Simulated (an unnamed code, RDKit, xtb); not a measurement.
# Isomers of C3H5NS2Si, a sample narrowed down

Which of a sample of isomers of C3H5NS2Si is the most stable in the gas at 298.15 K, and what are its properties? The sample is small against all isomers, and the most stable one of this formula need not be in it.

The funnel: GFN2-xTB relaxations, single points with a density functional, relaxations at B3LYP-D3(BJ)/def2-SVP, harmonic vibrations (at GFN2-xTB), and a last energy at a higher level. All values are calculated.

### 1 Drawing up candidates

Isomers were taken from a list of plausible structures; this is a sample, not all of them. That gives 4 candidates.

Candidates are built by distance geometry, with a force field where one applies, in up to four conformers (letters a to d).

### 2 Cheap relaxation of all starts

All 4 starts are relaxed the same way. One of them, c411a (taken from a list of plausible isomers, embedded by distance geometry and MMFF94), in full:

Input file start.xyz:

```xyz
12
c411a
C     -1.828099     1.624456     0.346495
C     -1.951292     0.272872     0.088982
C     -2.417108     1.990353     1.504604
N     -2.539955    -0.465563     1.044190
S     -1.045357     2.759551    -0.810062
S     -2.973130     0.535045     2.255045
Si     1.023857     2.237062    -0.700574
H      1.230761     0.858500    -1.107033
H      1.799853     3.143427    -1.609020
H      1.502165     2.441638     0.714811
H     -1.622386    -0.294649    -0.802202
H     -2.501657     2.910610     1.994240
```

On the command line:

```bash
$ xtb start.xyz --gfn 2 --opt
```

Output, shortened:

```text
* xtb version 6.7.1
[...]
          :  # basis functions                  51          :
[...]
          :  # electrons                        38          :
[...]
          :  Hamiltonian                  GFN2-xTB          :
[...]
          :  net charge                          0          :
          :  unpaired electrons                  0          :
[...]
   *** convergence criteria satisfied after 14 iterations ***
[...]
   *** GEOMETRY OPTIMIZATION CONVERGED AFTER 34 ITERATIONS ***
[...]
   *** convergence criteria satisfied after 3 iterations ***
[...]
         ::                     SUMMARY                     ::
         :::::::::::::::::::::::::::::::::::::::::::::::::::::
         :: total energy             -20.126108952232 Eh    ::
         :: gradient norm              0.000789851172 Eh/a0 ::
         :: HOMO-LUMO gap              2.827555853105 eV    ::
         ::.................................................::
         :: SCC energy               -20.339266297568 Eh    ::
         :: -> isotropic ES            0.025290800858 Eh    ::
         :: -> anisotropic ES          0.000650468626 Eh    ::
         :: -> anisotropic XC          0.010673025876 Eh    ::
         :: -> dispersion             -0.012346055662 Eh    ::
         :: repulsion energy           0.213157345336 Eh    ::
         :: add. restraining           0.000000000000 Eh    ::
         :: total charge              -0.000000000000 e     ::
         :::::::::::::::::::::::::::::::::::::::::::::::::::::
[...]
        19        2.0000           -0.3751904             -10.2094 (HOMO)
        20                         -0.2712796              -7.3819 (LUMO)
[...]
     #   Z          covCN         q      C6AA      α(0)
     1   6          3.185     0.033    26.820     8.451
     2   6          3.267     0.037    25.937     8.217
     3   6          2.992    -0.038    28.935     8.824
     4   7          1.851    -0.222    26.679     7.655
     5  16          1.898    -0.322   155.085    20.960
     6  16          2.482     0.131   135.810    19.614
     7  14          3.636     0.487    97.965    18.984
     8   1          0.920    -0.069     4.583     3.348
     9   1          0.921    -0.070     4.624     3.363
    10   1          0.920    -0.071     4.654     3.374
    11   1          0.926     0.043     2.405     2.425
    12   1          0.927     0.060     2.194     2.316
[...]
     #   Z sym  total        # sym  WBO       # sym  WBO       # sym  WBO
 ---------------------------------------------------------------------------
     1   6      3.960 --     3      1.527     2      1.260     5      1.040
     2   6      3.981 --     4      1.573     1      1.260    11      0.954
                             6      0.138
     3   6      3.957 --     1      1.527     6      1.249    12      0.970
                             4      0.123
     4   7      3.097 --     2      1.573     6      1.329     3      0.123
     5  16      2.210 --     1      1.040     7      0.924
     6  16      2.870 --     4      1.329     3      1.249     2      0.138
     7  14      3.650 --     5      0.924     9      0.898    10      0.894
                             8      0.893
     8   1      0.995 --     7      0.893
     9   1      0.994 --     7      0.898
    10   1      0.995 --     7      0.894
[...]
molecular dipole:
                 x           y           z       tot (Debye)
 q only:        0.611      -0.077      -0.052
   full:        0.826       0.138      -0.223       2.203
molecular quadrupole (traceless):
[...]
          | TOTAL ENERGY              -20.126108952232 Eh   |
          | GRADIENT NORM               0.000789851172 Eh/α |
          | HOMO-LUMO GAP               2.827555853105 eV   |
           -------------------------------------------------
[...]
```

### 3 What the search left

4 of the 4 relaxations converged. 4 distinct structures remain:

| label | start | SMILES after | spin | energy (kcal/mol) |
| --- | --- | --- | --- | --- |
| c720a | drawn | [SiH3]Sc1cncs1 | singlet | 0.0 |
| c411a | drawn | [SiH3]Sc1cnsc1 | singlet | 0.9 |
| c507a | drawn | N#C[C@@H]1CS[SiH2]S1 | singlet | 2.2 |
| c067a | drawn | N#C[SiH]1SCCS1 | singlet | 12.4 |

### 4 Second filter: single points

A choice of the minima (the low ones first, few conformers of a pattern, up to a cap) and the lowest that fell apart get a single point at r2SCAN-D4/def2-SVP on the tight-binding geometry, and one at HF/STO-3G for comparison. The lowest singlets are also tried as triplets at the same geometry (label ending in t). The first, c720a:

Input file input.yaml:

```yaml
crystal:
  periodic: [false, false, false]
  atoms:
    - {symbol: C, position_ang: [-2.896728, 0.167498, -0.783885]}
    - {symbol: C, position_ang: [-3.325099, -1.126344, -0.726327]}
    - {symbol: C, position_ang: [-3.150180, -0.967630, -2.893485]}
    - {symbol: "N", position_ang: [-3.457061, -1.741855, -1.919134]}
    - {symbol: S, position_ang: [-2.627234, 1.264300, 0.553738]}
    - {symbol: S, position_ang: [-2.653762, 0.631996, -2.443004]}
    - {symbol: Si, position_ang: [-0.613799, 0.658736, 1.045714]}
    - {symbol: H, position_ang: [-0.666600, -0.756908, 1.387824]}
    - {symbol: H, position_ang: [0.205071, 0.887431, -0.138233]}
    - {symbol: H, position_ang: [-0.303928, 1.535423, 2.158345]}
    - {symbol: H, position_ang: [-3.556698, -1.658164, 0.177901]}
    - {symbol: H, position_ang: [-3.189538, -1.258119, -3.924063]}
basis:
  gaussian:
    orbitals: def2-SVP
scf:
  lower_state_search: "off"
hamiltonian:
  xc: r2scan
  dispersion: d4
```

On the command line:

```bash
$ dft run input.yaml --threads 4 --pin off --max-ram 7830MiB --events-out events.jsonl --progress --plain --runs-dir runs
```

Output, shortened:

```text
Warning: RAYON_NUM_THREADS=4 ignored (pool sized by the plan → 4); use --threads N
Functional definition: r2SCAN
  name "r2SCAN"
[...]
1542 factors; their error is unknown
[...]
mean field -34213.15198842 eV, -1257.3101450672 hartree, gradient 1.5e-6 eV, S^2 0.000000; 0 other end points of the search recorded, 0 dependent functions left out
reference -34213.15199866 eV, -1257.3101454436 hartree; 38, 38 occupied and 97, 97 virtual orbitals, 1542 factors
Total energy: -34213.26139667 eV, -1257.3141657461 hartree
Checks for a lower state left out: stability, starts, cluster_reference, orbital_swaps, neighbouring_geometries, increment
```

Wall time 1.9 s (4 threads of Arm Neoverse V2, shared host); peak memory 0.19 GiB.

Relative energies in kcal/mol, each column from its lowest structure that stays in one piece:

| label | SMILES | spin | GFN2-xTB | HF/STO-3G | r2SCAN-D4/def2-SVP |
| --- | --- | --- | --- | --- | --- |
| c067a | N#C[SiH]1SCCS1 | singlet | 12.4 | 0.0 | 0.0 |
| c507a | N#C[C@@H]1CS[SiH2]S1 | singlet | 2.2 | 19.9 | 14.7 |
| c720a | [SiH3]Sc1cncs1 | singlet | 0.0 | 52.0 | 27.5 |
| c411a | [SiH3]Sc1cnsc1 | singlet | 0.9 | 57.4 | 33.7 |
| c720at | [SiH3]Sc1cncs1 | triplet | – | – | 109.2 |
| c067at | N#C[SiH]1SCCS1 | triplet | – | – | 109.3 |
| c507at | N#C[C@@H]1CS[SiH2]S1 | triplet | – | – | 119.6 |

### 5 Refinement at B3LYP-D3(BJ)/def2-SVP

3 candidates are relaxed at B3LYP-D3(BJ)/def2-SVP (chosen among the lowest in one piece). The first, c067a:

Input file input.yaml:

```yaml
crystal:
  periodic: [false, false, false]
  atoms:
    - symbol: C
      position_ang: [-4.825303, 0.745780, -0.125955]
    - symbol: C
      position_ang: [-0.922758, 0.277271, -1.276225]
    - symbol: C
      position_ang: [-1.085078, -1.221237, -1.178682]
    - symbol: N
      position_ang: [-5.766217, 1.292757, -0.480692]
    - symbol: S
      position_ang: [-1.544500, 1.109832, 0.229838]
    - symbol: S
      position_ang: [-2.842380, -1.685037, -0.968315]
    - symbol: Si
      position_ang: [-3.280785, -0.130600, 0.442263]
    - symbol: H
      position_ang: [-3.412082, -0.585678, 1.812316]
    - symbol: H
      position_ang: [-1.464664, 0.679929, -2.132406]
    - symbol: H
      position_ang: [0.130326, 0.545924, -1.356680]
    - symbol: H
      position_ang: [-0.752966, -1.704893, -2.096986]
    - symbol: H
      position_ang: [-0.525774, -1.626235, -0.334967]
basis:
  gaussian: {orbitals: def2-SVP}
scf: {lower_state_search: off}
relax: {f_tol: 0.006}
hamiltonian: {xc: {name: B3LYP}, dispersion: d3bj}
```

On the command line:

```bash
$ dft run input.yaml --threads 4 --pin off --max-ram 7830MiB --events-out events.jsonl --progress --plain --runs-dir runs
```

Output, shortened:

```text
Warning: RAYON_NUM_THREADS=4 ignored (pool sized by the plan → 4); use --threads N
[...]
Functional definition: B3LYP
  name "B3LYP"
[...]
1453 factors; integrals over basis functions are off by at most 4.3e-4 eV
[...]
mean field -34220.41910165 eV, -1257.5772065526 hartree, gradient 2.0e-6 eV, S^2 0.000000; 0 other end points of the search recorded, 0 dependent functions left out
[...]
reference -34220.41936262 eV, -1257.5772161431 hartree; 38, 38 occupied and 97, 97 virtual orbitals, 1453 factors
relax step   1: F+E_penalty+E_count = -34221.22119317 eV  Δ(F+E_penalty+E_count) = +0.000e0 eV  max|allowed force component| = 1.780e0 eV/Å  Δτ_max = 0.0000 Å  (17 SCF iters, accepted)
[...]
relax step   3: F+E_penalty+E_count = -34221.29516278 eV  Δ(F+E_penalty+E_count) = -4.549e-3 eV  max|allowed force component| = 1.563e-1 eV/Å  Δτ_max = 0.0378 Å  (21 SCF iters, accepted)
[...]
Atom 3 at    -5.722975     1.280777    -0.565240 Å, force     0.004553    -0.000453    -0.002219 eV/Å
Atom 4 at    -1.497276     1.067380     0.321740 Å, force    -0.000430     0.000107    -0.001134 eV/Å
Atom 5 at    -2.818642    -1.758987    -0.861988 Å, force     0.001470     0.000347    -0.001289 eV/Å
Atom 6 at    -3.262402    -0.136867     0.475403 Å, force     0.000385    -0.001603    -0.000415 eV/Å
Atom 7 at    -3.557543    -0.487845     1.883798 Å, force    -0.000787     0.001785    -0.000157 eV/Å
Atom 8 at    -1.514014     0.705948    -2.097560 Å, force     0.000646    -0.000830    -0.000062 eV/Å
Atom 9 at     0.115931     0.574285    -1.376391 Å, force    -0.000415     0.000498    -0.000991 eV/Å
Atom 10 at    -0.823085    -1.675700    -2.179518 Å, force     0.000971    -0.000272     0.000496 eV/Å
Atom 11 at    -0.415128    -1.657260    -0.438043 Å, force     0.000186     0.000014    -0.000491 eV/Å
Dipole moment:     0.858659    -0.335918    -0.039648 e Å
Checks for a lower state left out: stability, starts, cluster_reference, orbital_swaps, neighbouring_geometries, increment
```

Wall time 17 s (4 threads of Arm Neoverse V2, shared host); peak memory 0.32 GiB.

Energy change by step (eV): 0.0000, -0.0694, -0.0740, -0.0764, -0.0774, -0.0785, -0.0792, -0.0794, -0.0794.

After the run. Bond lengths: C2–C3 1.520 Å, C1–N4 1.162 Å, C2–S5 1.852 Å, C3–S6 1.854 Å, C1–Si7 1.863 Å, S5–Si7 2.142 Å, S6–Si7 2.149 Å, Si7–H8 1.481 Å, C2–H9 1.100 Å, C2–H10 1.101 Å, C3–H11 1.101 Å, C3–H12 1.099 Å. Some angles: C2–C3–S6 112.1°, C3–C2–S5 111.3°, N4–C1–Si7 179.5°, C2–S5–Si7 94.1°, C3–S6–Si7 95.4°, C1–Si7–S5 112.7°, C1–Si7–S6 107.9°, S5–Si7–S6 102.1°, C2–C3–H11 110.5°, C2–C3–H12 111.0°.

### 6 After refinement

| label | spin | r2SCAN-D4/def2-SVP (kcal/mol) | B3LYP-D3(BJ)/def2-SVP, relaxed (kcal/mol) | time |
| --- | --- | --- | --- | --- |
| c067a | singlet | 0.0 | 0.0 | 17 s |
| c507a | singlet | 14.7 | 13.5 | 13 s |
| c720a | singlet | 27.5 | 28.9 | 34 s |

c067a: Bond lengths: C2–C3 1.520 Å, C1–N4 1.162 Å, C2–S5 1.852 Å, C3–S6 1.854 Å, C1–Si7 1.863 Å, S5–Si7 2.142 Å, S6–Si7 2.149 Å, Si7–H8 1.481 Å, C2–H9 1.100 Å, C2–H10 1.101 Å, C3–H11 1.101 Å, C3–H12 1.099 Å. Some angles: C2–C3–S6 112.1°, C3–C2–S5 111.3°, N4–C1–Si7 179.5°, C2–S5–Si7 94.1°, C3–S6–Si7 95.4°, C1–Si7–S5 112.7°, C1–Si7–S6 107.9°, S5–Si7–S6 102.1°, C2–C3–H11 110.5°, C2–C3–H12 111.0°.

c507a: Bond lengths: C1–C2 1.461 Å, C2–C3 1.534 Å, C1–N4 1.158 Å, C3–S5 1.839 Å, C2–S6 1.868 Å, S5–Si7 2.161 Å, S6–Si7 2.169 Å, C2–H8 1.101 Å, C3–H9 1.099 Å, C3–H10 1.100 Å, Si7–H11 1.488 Å, Si7–H12 1.487 Å. Some angles: C1–C2–C3 111.2°, C1–C2–S6 108.3°, C3–C2–S6 111.1°, C2–C1–N4 178.3°, C2–C3–S5 110.9°, C3–S5–Si7 95.4°, C2–S6–Si7 95.4°, S5–Si7–S6 100.9°, C1–C2–H8 108.5°, C3–C2–H8 109.6°.

c720a: Bond lengths: C1–C2 1.377 Å, C2–N4 1.367 Å, C3–N4 1.301 Å, C1–S5 1.770 Å, C1–S6 1.748 Å, C3–S6 1.742 Å, S5–Si7 2.172 Å, Si7–H8 1.489 Å, Si7–H9 1.489 Å, Si7–H10 1.489 Å, C2–H11 1.091 Å, C3–H12 1.093 Å. Some angles: C1–C2–N4 115.9°, C2–C1–S5 127.9°, C2–C1–S6 109.1°, S5–C1–S6 123.0°, C2–N4–C3 111.1°, N4–C3–S6 115.2°, C1–S5–Si7 98.0°, C1–S6–C3 88.7°, C1–C2–H11 123.7°, N4–C2–H11 120.4°.

[end of part 1 of 2]
